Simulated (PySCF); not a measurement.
# C6N6Ni (-2): ligand-field states

What do calculations give for the ligand-field states of C6N6Ni (-2)?

Programs: PySCF 2.14.0, with routines of our own; each step states its level. All values are computed. Atoms count from 0.

## Step 1: The system as given

13 atoms, charge -2, states of the metal's open shell are computed; geometry from: model geometry, bond lengths from ionic radii.

## Step 2: Ligand-field states: state-averaged CASSCF in water

The job: settings as JSON, then the geometry in Å.

```
{"job": {"kind": "lf", "basis": {"metal": "x2c-TZVPall", "ligand": "x2c-SVPall"}, "nevpt": true, "solvent": "water"}, "charge": -2, "metal": "Ni", "open_shell": "d6"}
Ni     0.000000     0.000000     0.000000
C      0.000000     0.000000     1.880000
N      0.000000     0.000000     3.045000
C      0.000000     0.000000    -1.880000
N      0.000000     0.000000    -3.045000
C      1.880000     0.000000     0.000000
N      3.045000     0.000000     0.000000
C     -1.880000     0.000000     0.000000
N     -3.045000     0.000000     0.000000
C      0.000000     1.880000     0.000000
N      0.000000     3.045000     0.000000
C     -0.000000    -1.880000     0.000000
N     -0.000000    -3.045000     0.000000
```

Level: state-averaged CASSCF of the metal d shell, SC-NEVPT2 on the averaged canonical orbitals, state-interaction spin-orbit coupling.

Command:

```console
> OMP_NUM_THREADS=1 python lf_run.py task.json out
```

The driver reads the jobs from task.json and runs them one after another.

Output:

```text
basis functions 216, electrons 108, active (6e, 5o)
stage 1: DIIS on the effective Fock matrix, level shift 0.30
cycle   1  E = -2057.7327212883  dE = -2.058e+03  max|g| = 4.294e+00
cycle   2  E = -2064.0650484718  dE = -6.332e+00  max|g| = 4.016e+00
cycle   3  E = -2065.1487891075  dE = -1.084e+00  max|g| = 3.158e+00
cycle   4  E = -2071.4576884153  dE = -6.309e+00  max|g| = 4.407e-01
cycle   5  E = -2071.5707932239  dE = -1.131e-01  max|g| = 2.636e-01
cycle   6  E = -2070.8752046843  dE =  6.956e-01  max|g| = 6.638e-01
cycle   7  E = -2071.7431131465  dE = -8.679e-01  max|g| = 1.037e-01
cycle   8  E = -2071.6203849358  dE =  1.227e-01  max|g| = 2.585e-01
cycle   9  E = -2071.6382269660  dE = -1.784e-02  max|g| = 2.341e-01
cycle  10  E = -2071.6088694157  dE =  2.936e-02  max|g| = 2.594e-01
cycle  11  E = -2071.6270427979  dE = -1.817e-02  max|g| = 2.371e-01
cycle  12  E = -2071.6027081600  dE =  2.433e-02  max|g| = 2.623e-01
cycle  13  E = -2071.6721444552  dE = -6.944e-02  max|g| = 2.045e-01
cycle  14  E = -2071.6527473984  dE =  1.940e-02  max|g| = 2.169e-01
cycle  15  E = -2071.6491914743  dE =  3.556e-03  max|g| = 2.147e-01
stage 2: quasi-Newton rotations from the point of smallest gradient
cycle  17  E = -2071.8623336590  dE = -1.192e-01  max|g| = 2.407e-01
cycle  18  E = -2072.0764597060  dE = -2.141e-01  max|g| = 2.638e-01
cycle  20  E = -2072.2858685097  dE = -2.094e-01  max|g| = 2.637e-01
cycle  21  E = -2072.3894741658  dE = -1.036e-01  max|g| = 1.847e-01
cycle  24  E = -2072.4320274079  dE = -4.255e-02  max|g| = 1.006e-01
cycle  25  E = -2072.4690150860  dE = -3.699e-02  max|g| = 2.917e-02
cycle  26  E = -2072.4744754380  dE = -5.460e-03  max|g| = 1.956e-02
cycle  27  E = -2072.4750624703  dE = -5.870e-04  max|g| = 1.187e-02
cycle  28  E = -2072.4752860286  dE = -2.236e-04  max|g| = 2.477e-03
cycle  29  E = -2072.4752998318  dE = -1.380e-05  max|g| = 7.419e-04
cycle  30  E = -2072.4753024913  dE = -2.659e-06  max|g| = 4.046e-04
cycle  31  E = -2072.4753027575  dE = -2.662e-07  max|g| = 1.221e-04
cycle  32  E = -2072.4753027818  dE = -2.430e-08  max|g| = 3.073e-05
cycle  33  E = -2072.4753027826  dE = -8.113e-10  max|g| = 7.315e-06
converged average energy = -2072.4753027826

 mult deg   label        CASSCF/cm-1   NEVPT2/cm-1
   1   1   1A1g                0.0           0.0
   3   3   3T1g            -2432.2       94425.6
   1   3   1T1g             3217.6       99371.8
   3   3   3T2g             2624.5      101918.1
   1   1   1A1g           176647.7      103740.6
   1   3   1T2g            12098.2      113079.7
   5   3   5T2g             5143.6      150294.5
   3   3   3T1g            19101.7      160002.4
   3   3   3T2g            19708.9      161196.6
   3   3   3T2g            25378.5      163186.3
   1   3   1T2g            27732.1      165602.0
   3   3   3T1g            27624.7      170806.0
   3   2   3Eg             28195.4      171406.1
   1   2   1Eg             31440.9      172235.1
   3   3   3T1g            38495.8      173334.6
   1   1   1A1g            33404.3      174373.1
   1   3   1T2g            36774.7      174482.0
   1   1   1A2g            38561.3      177928.6
   1   3   1T1g            37955.6      177967.2
   1   2   1Eg             49994.7      186099.6
   1   3   1T2g            51457.5      187348.1
   3   1   3A2g            47756.3      189729.0
   1   2   1Eg             63124.0      202485.7
   5   2   5Eg             44362.7      202677.1
   1   1   1A1g            70349.0      209215.0
   3   2   3Eg             58992.4      210725.9
   3   3   3T1g            69031.1      223495.0
   3   3   3T2g            69986.3      224122.5
   3   1   3A1g            70375.4      224157.4
   3   2   3Eg             72502.7      224658.2
   1   3   1T2g           152041.6      225475.7
   3   1   3A2g            77253.7      225973.1
   1   3   1T2g            76209.7      227307.6
   1   1   1A2g            76080.4      227356.4
   1   2   1Eg             86129.3      227522.9
   1   1   1A1g            89575.8      227605.8
   1   3   1T1g            79045.1      228803.7
   3   3   3T1g           134114.5      230651.2
   1   2   1Eg            149910.4      231163.4
   3   3   3T2g            90262.7      235190.3
   3   3   3T1g            91448.3      236426.6
   1   3   1T1g            96912.9      238671.5
   1   3   1T2g            99244.7      240624.5

spin-orbit levels / cm-1
      0.00  x1  1A1g 1.00
  94156.44  x2  3T1g 1.00
  94170.82  x3  3T1g 1.00
  94638.08  x3  3T1g 1.00
  94892.23  x1  3T1g 1.00
  99259.97  x3  1T1g 0.95 3T2g 0.05
 101716.07  x2  3T2g 1.00
 101819.81  x3  3T2g 0.95 1T1g 0.05
 102169.95  x3  3T2g 1.00
 102397.82  x1  3T2g 1.00
 103743.67  x1  1A1g 1.00
 113088.08  x3  1T2g 1.00
 149802.86  x3  5T2g 1.00
 150140.81  x2  5T2g 1.00
 150141.42  x3  5T2g 1.00
 150621.79  x1  5T2g 1.00
 150623.00  x3  5T2g 1.00
 150623.97  x3  5T2g 1.00
 159853.95  x2  3T1g 0.93 3T2g 0.06
 159945.63  x3  3T1g 0.98
 159999.74  x3  3T1g 0.97
 160045.43  x1  3T1g 1.00
 161144.73  x1  3T2g 0.98
 161177.74  x3  3T2g 0.97
 161239.26  x3  3T2g 0.97
 161289.32  x2  3T2g 0.93 3T1g 0.06
 163140.90  x3  3T2g 0.98
```

Wall time 38 s (1 thread of Arm Neoverse V2, shared host); peak memory 0.61 GiB.

Warnings kept with the result: an active orbital is not mainly the metal shell.

An active orbital is only 61 % metal, under the run's own bar for a metal shell, so levels, ζ, ground spin and magnetism of this run may not be those of the metal's shell and are not read here.

## Step 3: Ligand-field states: state-averaged CASSCF (bond length × 0.92) in water

The job: settings as JSON, then the geometry in Å.

```
{"job": {"kind": "lf", "basis": {"metal": "x2c-TZVPall", "ligand": "x2c-SVPall"}, "nevpt": true, "solvent": "water", "reuse": true}, "charge": -2, "metal": "Ni", "open_shell": "d6"}
Ni     0.000000     0.000000     0.000000
C      0.000000     0.000000     1.729600
N      0.000000     0.000000     2.894600
C      0.000000     0.000000    -1.729600
N      0.000000     0.000000    -2.894600
C      1.729600     0.000000     0.000000
N      2.894600     0.000000     0.000000
C     -1.729600     0.000000     0.000000
N     -2.894600     0.000000     0.000000
C      0.000000     1.729600     0.000000
N      0.000000     2.894600     0.000000
C     -0.000000    -1.729600     0.000000
N     -0.000000    -2.894600     0.000000
```

Level: state-averaged CASSCF of the metal d shell, SC-NEVPT2 on the averaged canonical orbitals, state-interaction spin-orbit coupling.

Output:

```text
basis functions 216, electrons 108, active (6e, 5o)
start from the orbitals of the previous structure
stage 1: DIIS on the effective Fock matrix, level shift 0.30
cycle   1  E = -2047.1760950562  dE = -2.047e+03  max|g| = 1.226e+01
cycle   2  E = -2070.2275513235  dE = -2.305e+01  max|g| = 1.015e+00
cycle   3  E = -2070.9992284845  dE = -7.717e-01  max|g| = 4.120e-01
cycle   4  E = -2072.1020100523  dE = -1.103e+00  max|g| = 4.784e-01
cycle   5  E = -2072.0973339211  dE =  4.676e-03  max|g| = 2.979e-01
cycle   6  E = -2072.1974451253  dE = -1.001e-01  max|g| = 1.058e-01
cycle   7  E = -2072.2173838523  dE = -1.994e-02  max|g| = 9.827e-02
cycle   8  E = -2072.2231242948  dE = -5.740e-03  max|g| = 7.213e-02
cycle   9  E = -2072.0673573354  dE =  1.558e-01  max|g| = 3.561e-01
cycle  10  E = -2071.3721884327  dE =  6.952e-01  max|g| = 7.574e-01
cycle  11  E = -2070.8158438271  dE =  5.563e-01  max|g| = 1.119e+00
cycle  12  E = -2070.7692925250  dE =  4.655e-02  max|g| = 1.147e+00
cycle  13  E = -2070.8930391201  dE = -1.237e-01  max|g| = 1.072e+00
cycle  14  E = -2071.0426265710  dE = -1.496e-01  max|g| = 9.752e-01
cycle  15  E = -2071.1640642859  dE = -1.214e-01  max|g| = 8.867e-01
stage 2: quasi-Newton rotations from the point of smallest gradient
cycle  18  E = -2072.2281993657  dE = -5.075e-03  max|g| = 1.681e-02
cycle  19  E = -2072.2296668595  dE = -1.467e-03  max|g| = 4.549e-03
cycle  20  E = -2072.2298633875  dE = -1.965e-04  max|g| = 2.215e-03
cycle  21  E = -2072.2298682062  dE = -4.819e-06  max|g| = 1.140e-03
cycle  22  E = -2072.2298708185  dE = -2.612e-06  max|g| = 3.282e-04
cycle  23  E = -2072.2298709005  dE = -8.196e-08  max|g| = 4.658e-05
cycle  24  E = -2072.2298709067  dE = -6.237e-09  max|g| = 6.974e-06
converged average energy = -2072.2298709067

 mult deg   label        CASSCF/cm-1   NEVPT2/cm-1
   1   1   1A1g                0.0           0.0
   3   3   3T1g            24237.8       87457.9
   1   3   1T1g            29342.2       92282.4
   3   3   3T2g            30000.2       92291.7
   1   3   1T2g            39391.3      100942.3
   5   3   5T2g            52028.6      150344.5
   3   3   3T1g            65625.6      160044.2
   3   3   3T2g            65781.6      161428.5
   3   3   3T2g            71040.1      164237.7
   1   3   1T2g            72571.3      167277.8
   3   3   3T1g            72711.0      168871.4
   3   2   3Eg             73170.3      169381.5
   1   2   1Eg             76370.5      170680.9
   1   1   1A1g            78082.4      172497.9
   3   3   3T1g            84698.8      172721.0
   1   3   1T2g            81309.9      173659.5
   1   1   1A2g            83686.5      175842.5
   1   3   1T1g            83038.9      175942.3
   1   2   1Eg             94149.0      183217.3
   3   1   3A2g            91899.2      184840.2
   1   3   1T2g            96837.6      184906.8
   1   2   1Eg            109647.8      196986.2
   1   1   1A1g           117504.2      203094.7
   5   2   5Eg            105181.5      214460.4
   3   2   3Eg            118988.7      223556.4
   3   3   3T1g           126950.8      232708.8
   3   3   3T2g           127833.7      233266.9
   3   1   3A1g           128378.7      233446.6
   3   2   3Eg            130356.7      234237.3
   3   1   3A2g           133132.8      235330.8
   1   1   1A2g           133561.0      236999.2
   1   3   1T2g           133567.6      237040.2
   1   2   1Eg            140057.3      238292.2
   1   3   1T1g           136214.5      238563.0
   1   1   1A1g           142368.6      239702.1
   3   3   3T2g           146478.4      243740.4
   3   3   3T1g           147525.5      244708.3
   1   3   1T1g           152834.0      247703.4
   1   3   1T2g           154948.7      249562.8
   3   3   3T1g           197847.9      281660.1
   1   1   1A1g           235398.0      284041.5
   1   3   1T2g           213393.4      287480.0
   1   2   1Eg            212041.8      289230.5

spin-orbit levels / cm-1
      0.00  x1  1A1g 1.00
  87219.59  x2  3T1g 0.99
  87241.16  x3  3T1g 1.00
  87626.41  x3  3T1g 0.99
  87848.73  x1  3T1g 1.00
  91750.98  x3  3T2g 0.60 1T1g 0.40
  92144.26  x2  3T2g 0.99
  92512.84  x3  3T2g 1.00
  92662.20  x3  1T1g 0.60 3T2g 0.40
  92700.60  x1  3T2g 1.00
 100959.08  x3  1T2g 1.00
 149884.73  x3  5T2g 1.00
 150201.27  x2  5T2g 1.00
 150201.60  x3  5T2g 1.00
 150654.13  x1  5T2g 1.00
 150654.82  x3  5T2g 1.00
 150655.38  x3  5T2g 1.00
 159920.46  x2  3T1g 0.96 3T2g 0.03
 159985.21  x3  3T1g 0.99
 160072.36  x3  3T1g 0.99
 160120.35  x1  3T1g 1.00
 161269.62  x1  3T2g 0.99
 161343.34  x3  3T2g 0.98
 161522.19  x3  3T2g 0.98
 161549.70  x2  3T2g 0.96 3T1g 0.03
 164179.15  x2  3T2g 0.99
```

It took 27 s on 1 thread of Arm Neoverse V2, shared host; peak memory 0.63 GiB.

Warnings kept with the result: an active orbital is not mainly the metal shell.

An active orbital is only 63 % metal, under the run's own bar for a metal shell, so levels, ζ, ground spin and magnetism of this run may not be those of the metal's shell and are not read here.

## Step 4: Ligand-field states: state-averaged CASSCF (bond length × 0.95) in water

The job: settings as JSON, then the geometry in Å.

```
{"job": {"kind": "lf", "basis": {"metal": "x2c-TZVPall", "ligand": "x2c-SVPall"}, "nevpt": true, "solvent": "water", "reuse": true}, "charge": -2, "metal": "Ni", "open_shell": "d6"}
Ni     0.000000     0.000000     0.000000
C      0.000000     0.000000     1.786000
N      0.000000     0.000000     2.951000
C      0.000000     0.000000    -1.786000
N      0.000000     0.000000    -2.951000
C      1.786000     0.000000     0.000000
N      2.951000     0.000000     0.000000
C     -1.786000     0.000000     0.000000
N     -2.951000     0.000000     0.000000
C      0.000000     1.786000     0.000000
N      0.000000     2.951000     0.000000
C     -0.000000    -1.786000     0.000000
N     -0.000000    -2.951000     0.000000
```

Level: state-averaged CASSCF of the metal d shell, SC-NEVPT2 on the averaged canonical orbitals, state-interaction spin-orbit coupling.

Output:

```text
basis functions 216, electrons 108, active (6e, 5o)
start from the orbitals of the previous structure
stage 1: DIIS on the effective Fock matrix, level shift 0.30
cycle   1  E = -2063.5503023516  dE = -2.064e+03  max|g| = 6.910e+00
cycle   2  E = -2070.9016868141  dE = -7.351e+00  max|g| = 5.115e-01
cycle   3  E = -2072.2414419256  dE = -1.340e+00  max|g| = 2.159e-01
cycle   4  E = -2071.5843558639  dE =  6.571e-01  max|g| = 1.370e-01
cycle   5  E = -2071.5113753312  dE =  7.298e-02  max|g| = 1.042e-01
cycle   6  E = -2071.3208655522  dE =  1.905e-01  max|g| = 4.533e-01
cycle   7  E = -2071.5433691585  dE = -2.225e-01  max|g| = 5.451e-01
cycle   8  E = -2071.3733923840  dE =  1.700e-01  max|g| = 7.209e-01
cycle   9  E = -2071.1263740752  dE =  2.470e-01  max|g| = 9.009e-01
cycle  10  E = -2070.7958988334  dE =  3.305e-01  max|g| = 1.099e+00
cycle  11  E = -2070.7377753066  dE =  5.812e-02  max|g| = 1.120e+00
cycle  12  E = -2070.6633117747  dE =  7.446e-02  max|g| = 1.150e+00
cycle  13  E = -2070.8359002176  dE = -1.726e-01  max|g| = 1.044e+00
cycle  14  E = -2071.1628858235  dE = -3.270e-01  max|g| = 8.627e-01
cycle  15  E = -2071.4422140123  dE = -2.793e-01  max|g| = 7.617e-01
stage 2: quasi-Newton rotations from the point of smallest gradient
cycle  17  E = -2071.6285808846  dE = -1.172e-01  max|g| = 2.170e-01
cycle  18  E = -2071.7323138061  dE = -1.037e-01  max|g| = 3.516e-01
cycle  20  E = -2072.0120568173  dE = -2.797e-01  max|g| = 3.555e-01
cycle  21  E = -2072.2209640297  dE = -2.089e-01  max|g| = 2.428e-01
cycle  23  E = -2072.3357194283  dE = -1.148e-01  max|g| = 6.262e-02
cycle  25  E = -2072.3429073886  dE = -7.188e-03  max|g| = 3.996e-02
cycle  26  E = -2072.3454074253  dE = -2.500e-03  max|g| = 3.667e-02
cycle  27  E = -2072.3467906824  dE = -1.383e-03  max|g| = 1.049e-02
cycle  28  E = -2072.3469471906  dE = -1.565e-04  max|g| = 1.768e-03
cycle  29  E = -2072.3469545873  dE = -7.397e-06  max|g| = 5.170e-04
cycle  30  E = -2072.3469554997  dE = -9.124e-07  max|g| = 1.603e-04
cycle  31  E = -2072.3469555720  dE = -7.226e-08  max|g| = 3.321e-05
cycle  32  E = -2072.3469555753  dE = -3.320e-09  max|g| = 7.028e-06
converged average energy = -2072.3469555753

 mult deg   label        CASSCF/cm-1   NEVPT2/cm-1
   1   1   1A1g                0.0           0.0
   3   3   3T1g            13710.6       89214.0
   1   3   1T1g            19061.5       94215.9
   3   3   3T2g            19336.0       94649.4
   1   3   1T2g            28941.1      103959.6
   5   3   5T2g            33207.4      148891.0
   3   3   3T1g            47040.8      158708.3
   3   3   3T2g            47399.9      160192.4
   3   3   3T2g            52764.4      162944.9
   1   3   1T2g            54629.1      166093.7
   3   3   3T1g            54770.4      168389.6
   3   2   3Eg             55261.7      168911.3
   1   2   1Eg             58463.4      170025.1
   3   3   3T1g            66358.9      171825.7
   1   1   1A1g            60294.1      171987.1
   1   3   1T2g            63597.8      173006.0
   1   1   1A2g            65779.5      175464.0
   1   3   1T1g            65158.8      175561.1
   1   2   1Eg             76695.7      183225.8
   1   3   1T2g            78931.0      184777.9
   3   1   3A2g            74552.0      185602.4
   1   2   1Eg             91567.7      198180.3
   1   1   1A1g            99350.5      204795.2
   5   2   5Eg             80427.3      208213.4
   3   2   3Eg             94710.8      217158.6
   3   3   3T1g           103479.5      227615.7
   3   3   3T2g           104403.8      228221.3
   3   1   3A1g           104905.5      228363.7
   3   2   3Eg            106965.2      229073.0
   3   1   3A2g           110437.3      230289.1
   1   1   1A2g           110340.7      231877.7
   1   3   1T2g           110379.3      231888.1
   1   2   1Eg            118089.3      232758.2
   1   3   1T1g           113144.1      233425.1
   1   1   1A1g           120677.4      233711.2
   3   3   3T2g           123816.4      239092.4
   3   3   3T1g           124929.1      240199.0
   1   3   1T1g           130359.2      243004.8
   1   3   1T2g           132550.2      244935.8
   1   1   1A1g           211270.9      254719.5
   3   3   3T1g           171472.0      265587.6
   1   3   1T2g           188095.9      270062.5
   1   2   1Eg            186376.6      272434.1

spin-orbit levels / cm-1
      0.00  x1  1A1g 1.00
  88962.93  x2  3T1g 0.99
  88983.07  x3  3T1g 1.00
  89396.75  x3  3T1g 0.99
  89630.94  x1  3T1g 1.00
  93848.22  x3  1T1g 0.61 3T2g 0.38
  94482.93  x2  3T2g 0.99
  94837.70  x3  3T2g 0.61 1T1g 0.39
  94884.97  x3  3T2g 1.00
  95088.44  x1  3T2g 1.00
 103974.05  x3  1T2g 1.00
 148416.98  x3  5T2g 1.00
 148743.28  x2  5T2g 1.00
 148743.69  x3  5T2g 1.00
 149209.55  x1  5T2g 1.00
 149210.38  x3  5T2g 1.00
 149211.04  x3  5T2g 1.00
 158583.69  x2  3T1g 0.96 3T2g 0.03
 158651.51  x3  3T1g 0.99
 158731.24  x3  3T1g 0.99
 158776.57  x1  3T1g 1.00
 160062.62  x1  3T2g 0.99
 160124.21  x3  3T2g 0.98
 160270.51  x3  3T2g 0.98
 160300.19  x2  3T2g 0.96 3T1g 0.03
 162909.87  x2  3T2g 0.99
```

It took 31 s on 1 thread of Arm Neoverse V2, shared host; peak memory 0.67 GiB.

Warnings kept with the result: an active orbital is not mainly the metal shell.

An active orbital is only 62 % metal, under the run's own bar for a metal shell, so levels, ζ, ground spin and magnetism of this run may not be those of the metal's shell and are not read here.

[end of part 1 of 3]
